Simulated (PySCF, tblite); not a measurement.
# C3H9BFP: geometry, infrared bands and NMR shifts

Aim: predict the infrared bands and NMR shifts of C3H9BFP (`F[C@@H]1C[C@@H]1[BH2-][PH3+]`).

The runs use tblite 0.8.0 and PySCF 2.14.0, with density-fitted response routines of our own; the level of theory stands in each step. All values are computed, except where a source is named. Atoms count from 0, in the outputs and in this text.

## Step 1: Starting geometry

15 atoms, charge 0, multiplicity 1; geometry from: force field or distance geometry start.

Bonds of the start (Å): F0–C1 1.40, C1–C2 1.49, C2–C3 1.50, C3–B4 1.59, B4–P5 1.88, C3–C1 1.51, C1–H6 1.10, C2–H7 1.11, C2–H8 1.10, C3–H9 1.10, B4–H10 1.21, B4–H11 1.20, P5–H12 1.43, P5–H13 1.42, P5–H14 1.41.

## Step 2: Relaxing the molecule with GFN2-xTB

Job settings and geometry (Å):

```
{"job": {"kind": "relax", "xc": "GFN2-xTB", "basis": "xTB"}, "charge": 0, "multiplicity": 1}
F     -1.611500    -1.621900     0.583900
C     -1.625300    -0.247200     0.839300
C     -1.828700     0.567900    -0.396400
C     -0.474500     0.547900     0.258800
B      0.578700    -0.377200    -0.502000
P      2.297700    -0.062500     0.200500
H     -2.033400     0.086100     1.807900
H     -1.918100    -0.010600    -1.334900
H     -2.387200     1.517800    -0.347600
H     -0.140100     1.459200     0.769000
H      0.528900    -0.182300    -1.691000
H      0.335900    -1.539200    -0.313300
H      2.450600    -0.817900     1.401600
H      3.243100    -0.616300    -0.709700
H      2.579600     1.304200     0.389200
```

Launch:

```
OMP_NUM_THREADS=1 python probes_run.py task.json out
```

One launch serves the whole session: the jobs run in the order shown.

Standard output:

```text
step      E/eV     max force
  0    -528.60207    1.514
  1    -528.76298    1.217
  2    -529.02372    0.843
  3    -529.09207    0.683
  4    -529.18026    0.528
  5    -529.20815    0.521
  6    -529.25297    0.418
  7    -529.27608    0.351
  8    -529.30121    0.378
  9    -529.32058    0.335
 10    -529.33501    0.317
 11    -529.34560    0.286
 12    -529.35322    0.192
 13    -529.35812    0.167
 14    -529.36201    0.161
 15    -529.36550    0.191
 16    -529.36870    0.150
 17    -529.37129    0.144
 18    -529.37337    0.147
 19    -529.37548    0.130
 20    -529.37772    0.124
 21    -529.37969    0.135
 22    -529.38119    0.109
 23    -529.38239    0.105
 24    -529.38350    0.096
 25    -529.38457    0.104
 26    -529.38547    0.118
 27    -529.38620    0.093
 28    -529.38684    0.061
 29    -529.38744    0.066
 30    -529.38803    0.084
 31    -529.38872    0.090
 32    -529.38961    0.087
 33    -529.39070    0.080
 34    -529.39172    0.081
 35    -529.39252    0.078
 36    -529.39331    0.069
 37    -529.39433    0.083
 38    -529.39554    0.093
 39    -529.39660    0.082
 40    -529.39737    0.058
 41    -529.39804    0.061
 42    -529.39880    0.082
 43    -529.39961    0.082
 44    -529.40026    0.068
 45    -529.40076    0.077
 46    -529.40134    0.083
 47    -529.40226    0.142
 48    -529.40364    0.179
 49    -529.40528    0.155
 50    -529.40680    0.092
 51    -529.40828    0.095
 52    -529.41029    0.169
 53    -529.41377    0.280
 54    -529.41883    0.367
 55    -529.42406    0.267
 56    -529.42704    0.195
 57    -529.42263    0.360
 58    -529.43068    0.165
 59    -529.43200    0.089
 60    -529.43370    0.092
 61    -529.43897    0.138
 62    -529.44145    0.092
 63    -529.44386    0.098
 64    -529.44588    0.104
 65    -529.44919    0.148
 66    -529.45289    0.183
 67    -529.45703    0.155
 68    -529.45970    0.244
 69    -529.45785    0.259
 70    -529.46560    0.111
 71    -529.46794    0.093
 72    -529.47377    0.124
 73    -529.47540    0.108
 74    -529.47808    0.093
 75    -529.48079    0.125
 76    -529.48386    0.152
 77    -529.48809    0.147
 78    -529.49183    0.161
 79    -529.49496    0.151
 80    -529.49831    0.165
 81    -529.50266    0.135
 82    -529.50887    0.209
 83    -529.51270    0.237
 84    -529.51691    0.208
 85    -529.52089    0.173
 86    -529.52453    0.161
 87    -529.52751    0.175
 88    -529.53013    0.149
 89    -529.53256    0.158
 90    -529.53494    0.186
 91    -529.53773    0.173
 92    -529.54140    0.159
 93    -529.54521    0.131
 94    -529.54922    0.162
 95    -529.55230    0.178
 96    -529.55475    0.407
 97    -529.55234    0.354
 98    -529.56079    0.118
 99    -529.56422    0.157
100    -529.56958    0.219
101    -529.57144    0.585
102    -529.58702    0.299
103    -529.59641    0.268
104    -529.61478    0.434
105    -529.62845    0.302
106    -529.64395    0.350
107    -529.66091    0.345
108    -529.65742    0.544
109    -529.65571    0.656
110    -529.68694    0.278
111    -529.69219    0.251
112    -529.69886    0.186
113    -529.70337    0.165
114    -529.70820    0.168
115    -529.71242    0.218
116    -529.71584    0.151
117    -529.72019    0.135
118    -529.72405    0.134
119    -529.72591    0.116
120    -529.72710    0.097
121    -529.72823    0.078
122    -529.72874    0.052
123    -529.72924    0.063
124    -529.72998    0.073
125    -529.73074    0.059
126    -529.73155    0.051
127    -529.73233    0.061
128    -529.73311    0.078
129    -529.73375    0.065
130    -529.73423    0.058
131    -529.73485    0.059
132    -529.73592    0.090
133    -529.73773    0.140
134    -529.73984    0.172
135    -529.74177    0.099
136    -529.74326    0.090
137    -529.74484    0.109
138    -529.74627    0.113
139    -529.74845    0.092
140    -529.74986    0.076
141    -529.75072    0.053
142    -529.75114    0.052
143    -529.75146    0.040
144    -529.75170    0.034
145    -529.75188    0.041
146    -529.75207    0.032
147    -529.75218    0.026
148    -529.75223    0.019
149    -529.75225    0.012
150    -529.75226    0.006
```

The steps of the relaxation: (not every step is listed)

```csv
step,energy from step 0 (eV),largest force (eV/Å)
0,0.0000,1.5143
1,-0.1609,1.2169
2,-0.4216,0.8431
3,-0.4900,0.6833
4,-0.5782,0.5281
5,-0.6061,0.5209
6,-0.6509,0.4176
7,-0.6740,0.3509
8,-0.6991,0.3780
21,-0.7776,0.1346
34,-0.7896,0.0810
47,-0.8002,0.1417
60,-0.8316,0.0917
73,-0.8733,0.1083
86,-0.9225,0.1614
99,-0.9621,0.1574
112,-1.0968,0.1864
125,-1.1287,0.0588
138,-1.1442,0.1130
145,-1.1498,0.0409
146,-1.1500,0.0318
147,-1.1501,0.0263
148,-1.1502,0.0191
149,-1.1502,0.0124
150,-1.1502,0.0065
```

Distances of close pairs at the start and the end, largest changes first:

| bond | before (Å) | after (Å) | change (Å) |
| --- | --- | --- | --- |
| B4–P5 | 1.883 | 1.932 | +0.048 |
| P5–H12 | 1.427 | 1.379 | -0.048 |
| P5–H13 | 1.424 | 1.388 | -0.036 |
| P5–H14 | 1.408 | 1.379 | -0.029 |
| C2–H7 | 1.106 | 1.081 | -0.025 |
| C1–C3 | 1.514 | 1.491 | -0.023 |
| C2–H8 | 1.103 | 1.080 | -0.023 |
| C3–B4 | 1.595 | 1.618 | +0.023 |

The next job starts from the end point, and lists it.

## Step 3: Harmonic vibrations with GFN2-xTB

Job settings and geometry (Å):

```
{"job": {"kind": "ir", "xc": "GFN2-xTB", "basis": "xTB"}, "charge": 0, "multiplicity": 1}
F     -0.120057     0.016179     1.831044
C     -1.058011     0.657937     1.028032
C     -1.745529    -0.186282     0.012109
C     -0.706002     0.821647    -0.411849
B      0.720821     0.345940    -1.007016
P      1.641196    -0.789869     0.255700
H     -1.574628     1.405598     1.614857
H     -1.467231    -1.230450    -0.024100
H     -2.793443    -0.005560    -0.176618
H     -1.108890     1.725924    -0.855377
H      1.486950     1.245369    -1.188360
H      0.611165    -0.350711    -1.973114
H      1.087667    -1.938099     0.783110
H      2.752427    -1.386400    -0.323907
H      2.269150    -0.323234     1.390956
```

Standard output:

```text
mode    cm-1     km/mol
  1      73.0      9.52
  2     206.3     37.92
  3     230.8      1.54
  4     292.3      1.79
  5     317.5      3.14
  6     387.3      0.97
  7     413.4      5.65
  8     486.7      8.97
  9     509.6      3.75
 10     624.3      3.06
 11     743.9      1.62
 12     765.0      0.40
 13     815.4     37.59
 14     860.0      0.59
 15     920.6      8.53
 16     956.3     59.82
 17    1023.3      4.70
 18    1029.9    150.18
 19    1040.3    134.03
 20    1066.9     53.27
 21    1078.6     13.37
 22    1083.4      3.94
 23    1110.2     34.70
 24    1135.8     15.24
 25    1138.1     13.96
 26    1194.9     37.73
 27    1208.2      5.65
 28    1269.6      8.73
 29    1366.8     20.25
 30    1455.6      9.65
 31    2344.6    164.78
 32    2393.1    160.35
 33    2398.1     65.23
 34    2411.2    219.67
 35    2418.5    166.10
 36    3031.8     36.61
 37    3049.3     29.38
 38    3070.9     26.34
 39    3085.9     56.79
```

The strongest bands and the atoms that carry them (share of the mass-weighted mode):

```
cm⁻¹  km/mol                               atoms
 956    59.8                   H11 35 %, H8 12 %
1030   150.2  C3 12 %, H9 12 %, H7 11 %, C1 11 %
1040   134.0           C1 26 %, H6 14 %, C2 14 %
2345   164.8                            H13 95 %
2393   160.3                  H12 72 %, H14 22 %
2398    65.2                  H11 57 %, H10 25 %
2411   219.7        H14 56 %, H12 23 %, H11 15 %
2418   166.1                  H10 66 %, H11 19 %
```

## Step 4: Shielding tensors: PBE0/pcSseg-1

The job, as its differences from that of step 3:

```diff
@@ -1,2 +1,2 @@
-{"job": {"kind": "ir", "xc": "GFN2-xTB", "basis": "xTB"}, "charge": 0, "multiplicity": 1}
+{"job": {"kind": "nmr", "xc": "PBE0", "basis": "pcSseg-1"}, "charge": 0, "multiplicity": 1}
 F     -0.120057     0.016179     1.831044
```

Level: GIAO PBE0/pcSseg-1 NMR shielding, non-relativistic, gas phase.

Standard output:

```text
coarse grid: 12640 points
cycle   1  E = -585.1556241015  dE =  7.490e-01  |g| = 5.556e-01  |ddm| = 3.310e+00
cycle   2  E = -585.1259738466  dE =  2.965e-02  |g| = 6.883e-01  |ddm| = 1.224e+00
cycle   3  E = -585.2314490057  dE = -1.055e-01  |g| = 5.966e-02  |ddm| = 6.726e-01
cycle   4  E = -585.2320683346  dE = -6.193e-04  |g| = 2.591e-02  |ddm| = 6.713e-02
cycle   5  E = -585.2322226628  dE = -1.543e-04  |g| = 6.381e-03  |ddm| = 2.616e-02
cycle   6  E = -585.2322297243  dE = -7.062e-06  |g| = 2.432e-03  |ddm| = 7.289e-03
final grid: 116712 points
cycle   7  E = -585.2739771687  dE = -3.827e-05  |g| = 1.022e-02  |ddm| = 3.192e-02
cycle   8  E = -585.2739563227  dE =  2.085e-05  |g| = 1.458e-02  |ddm| = 2.183e-02
cycle   9  E = -585.2740017459  dE = -4.542e-05  |g| = 1.137e-03  |ddm| = 1.230e-02
cycle  10  E = -585.2740019773  dE = -2.314e-07  |g| = 2.335e-04  |ddm| = 1.076e-03
cycle  11  E = -585.2740019858  dE = -8.551e-09  |g| = 6.345e-05  |ddm| = 2.522e-04
cycle  12  E = -585.2740019866  dE = -8.350e-10  |g| = 1.963e-05  |ddm| = 6.695e-05
converged SCF energy = -585.2740019866

GIAO shielding tensors (ppm)
atom      isotropic    diamagn.    paramagn.     s11        s22        s33       span
  0 F      391.213     477.772     -86.559    339.371    376.119    458.149    118.778
  1 C      102.416     245.233    -142.817     37.872     73.867    195.509    157.638
  2 C      173.344     254.036     -80.692    149.476    163.855    206.700     57.225
  3 C      179.532     249.287     -69.755    145.428    174.088    219.079     73.651
  4 B      141.346     184.283     -42.936    132.227    134.428    157.384     25.157
  5 P      485.322     966.383    -481.062    449.038    469.163    537.764     88.726
  6 H       26.761      30.030      -3.268     21.284     26.114     32.886     11.602
  7 H       31.547      31.872      -0.325     25.281     31.612     37.749     12.468
  8 H       31.012      30.258       0.754     25.253     26.527     41.257     16.004
  9 H       31.309      30.651       0.659     24.419     27.537     41.973     17.554
 10 H       29.739      28.248       1.490     25.702     28.725     34.788      9.086
 11 H       29.927      28.214       1.713     26.046     28.965     34.771      8.725
 12 H       28.121      30.016      -1.895     23.543     26.555     34.265     10.723
 13 H       28.386      28.531      -0.145     23.640     24.578     36.940     13.300
 14 H       28.021      29.665      -1.644     22.613     26.316     35.134     12.521
```

It took 43 s on 1 thread of Arm Neoverse N1, shared host; peak memory 0.72 GiB.

The references, computed at this level on geometries of the same kind, shield at (ppm): 1H TMS 31.72, 13C TMS 186.9, 19F CFCl3 170.9, 31P H3PO4 318.4, 11B BF3·OEt2 100.1. Their shielding less the atom's gives the shift. The references are single molecules in the gas phase, so shifts against H2O, NH3, PH3, H3PO4 or CFCl3 are not on the usual liquid scales and can be off by tens of ppm. Atoms listed in one row are averaged.

```csv
atoms,environment,σ (ppm),δ (ppm),δ scaled to CDCl3
C1,three-membered-ring carbon bearing a halogen,102.4,84.5,80.6
C2,three-membered-ring carbon,173.3,13.6,11.3
C3,three-membered-ring carbon,179.5,7.4,5.3
H6,hydrogen on a three-membered-ring carbon bearing a halogen,26.76,4.96,4.78
"H12, H13, H14",hydrogen on a phosphorus bonded to B,28.18,3.54,–
H10,"hydrogen on a boron bonded to C, P",29.74,1.98,–
H11,"hydrogen on a boron bonded to C, P",29.93,1.79,–
H8,hydrogen on a three-membered-ring carbon,31.01,0.70,0.77
H9,hydrogen on a three-membered-ring carbon,31.31,0.41,0.49
H7,hydrogen on a three-membered-ring carbon,31.55,0.17,0.27
F0,fluorine on an sp3 carbon,391.2,-220.3,–
B4,"boron bonded to C, P, 2 H",141.3,-41.3,–
P5,"phosphorus bonded to B, 3 H",485.3,-166.9,–
```

The scaled column applies a straight-line fit of computed shieldings to shifts measured in CDCl3, and one for carbons that bear F (root-mean-square error 0.16 ppm for H, 1.9 ppm for C).

Charges from the same density, by scheme (e):

```
atoms  Mulliken    IAO  Hirshfeld  ESP fit
   F0     -0.35  -0.33      -0.08    -0.21
   C1      0.17   0.14       0.04     0.02
   C2     -0.20  -0.31      -0.11    -0.34
   C3     -0.41  -0.24      -0.11    -0.17
   B4     -0.07  -0.47      -0.09     0.00
   P5      0.10   0.60       0.29     0.38
```

Mayer bond orders: F0–C1 0.82, C1–C2 0.97, C2–C3 0.92, C3–B4 0.88, B4–P5 0.77, C3–C1 0.96.

Ring of atoms C1, C2, C3: NICS(0) -39.9, NICS(1) -8.5, NICS(1)zz -21.6 ppm (means of both faces; NICS(1) differs between them: -9.7 and -7.3).

The two faces differ (NICS(1)zz -25.2 and -18.0 ppm).

In rings of three or four atoms NICS is ruled by the nearby σ bonds, so it says little on aromaticity.

The fields below are evaluated on a grid from the run's orbitals.

Frontier orbitals at PBE0/pcSseg-1, with the share of their density that lies nearest to each atom:

```
orbital  energy (eV)                      lies on
   HOMO        -7.55   C3 21 %; H11 21 %; C1 13 %
   LUMO         0.75  H12 36 %; H14 22 %; P5 17 %
```

ELF in a plane through or near 4 of the atoms.

Ten even steps from '0' (0.00) to '9' (1.00):
```
0000000000000000000000000000
0000000000000000000000000000
0000000000000000000000000000
0000000000000000000000000000
0000000025510000000000000000
0000000169950000000000000000
0000000289980000022100000000
0000111279991000355321000000
0001688657872003666787300000
0004999962462003542999720000
0005999974663113746999820000
0001899843444224785688300000
0000244101598533442111000000
0000000003999841110000000000
0000000006999950000000000000
0000000005999840000000000000
0000000000355300000000000000
0000000000000000000000000000
0000000000000000000000000000
0000000000000000000000000000
```
The map spans 11.4 Å across and 8.8 Å up, centred on the molecule. Atoms in the plane (x, y in Å): C2 (1.6, 0.2), H8 (2.6, 0.0), H11 (-0.8, -1.8), H12 (-1.6, 1.3).

log10 of the density (e/Å³) in the same plane.

Ten even steps from ' ' (-4.0) to '@' (1.2):
```
                                                        
                                                        
                  ....                                  
            ....::::::::............                    
          ..::----====------------::::::..              
        ..::--==++++++++==============--::::..          
      ..::--==++**####**++======++++++==----::..        
    ..::--====++**####**++==++++******++++==--::        
    ..--==++****######**++==++**######****++--::..      
    ::--++++##########**++++++**##@@%%####++==--..      
    ::--++++**##**********++++**##%%######++==--..      
    ..--==++++**++**************####****++++--::..      
    ..::----======++**####**********++++==--::..        
      ..::::----==++**####****++++++====--::..          
          ..::::--++**####**++======----::..            
            ..::--==++****++==------::::..              
              ..::----====----::......                  
                ..::::::::::::..                        
                  ............                          
                                                        
```
The map spans 11.4 Å across and 8.8 Å up, centred on the molecule. Atoms in the plane (x, y in Å): C2 (1.6, 0.2), H8 (2.6, 0.0), H11 (-0.8, -1.8), H12 (-1.6, 1.3).

On the surface of density 0.002 e/bohr³ the electrostatic potential runs from -1.08 to 1.22 V.

## Step 5: What came out

| quantity | value |
| --- | --- |
| strongest single infrared mode (GFN2-xTB) | 2411 cm⁻¹, 220 km/mol |
| zero-point energy (GFN2-xTB) | 70.1 kcal/mol |
| 13C shifts against TMS (PBE0/pcSseg-1) | 84.5, 13.6, 7.4 ppm |
| 1H shifts against TMS (PBE0/pcSseg-1, means over atoms taken as alike) | 4.96, 3.54, 1.98, 1.79, 0.70, 0.41, 0.17 ppm |
| 19F shifts against CFCl3 (PBE0/pcSseg-1) | -220.3 ppm |
| 11B shifts against BF3·OEt2 (PBE0/pcSseg-1) | -41.3 ppm |
| 31P shifts against H3PO4 (PBE0/pcSseg-1) | -166.9 ppm |
| surface potential, least and greatest | -1.08 V and 1.22 V |

**Reading.** The optimisation took 150 steps and gained 1.150 eV; among the close pairs (by a distance rule), B4–P5 changed most, from 1.883 to 1.932 Å. All 39 modes are real, so the xTB geometry is a minimum. The strongest single mode, at 2411 cm⁻¹, moves mainly H14. GFN2-xTB is a fitted tight-binding method: band positions and strengths are rough. Its intensities can rank the bands wrongly. The most deshielded carbon is C1 (three-membered-ring carbon bearing a halogen), at 84.5 ppm: deshielded by the electronegative neighbour. The most deshielded hydrogen is H6 (hydrogen on a three-membered-ring carbon bearing a halogen), at 4.96 ppm: its carbon carries F, which withdraws density. At PBE0/pcSseg-1: Shielding is most anisotropic at C1 (span 158 ppm, paramagnetic term -143 ppm).
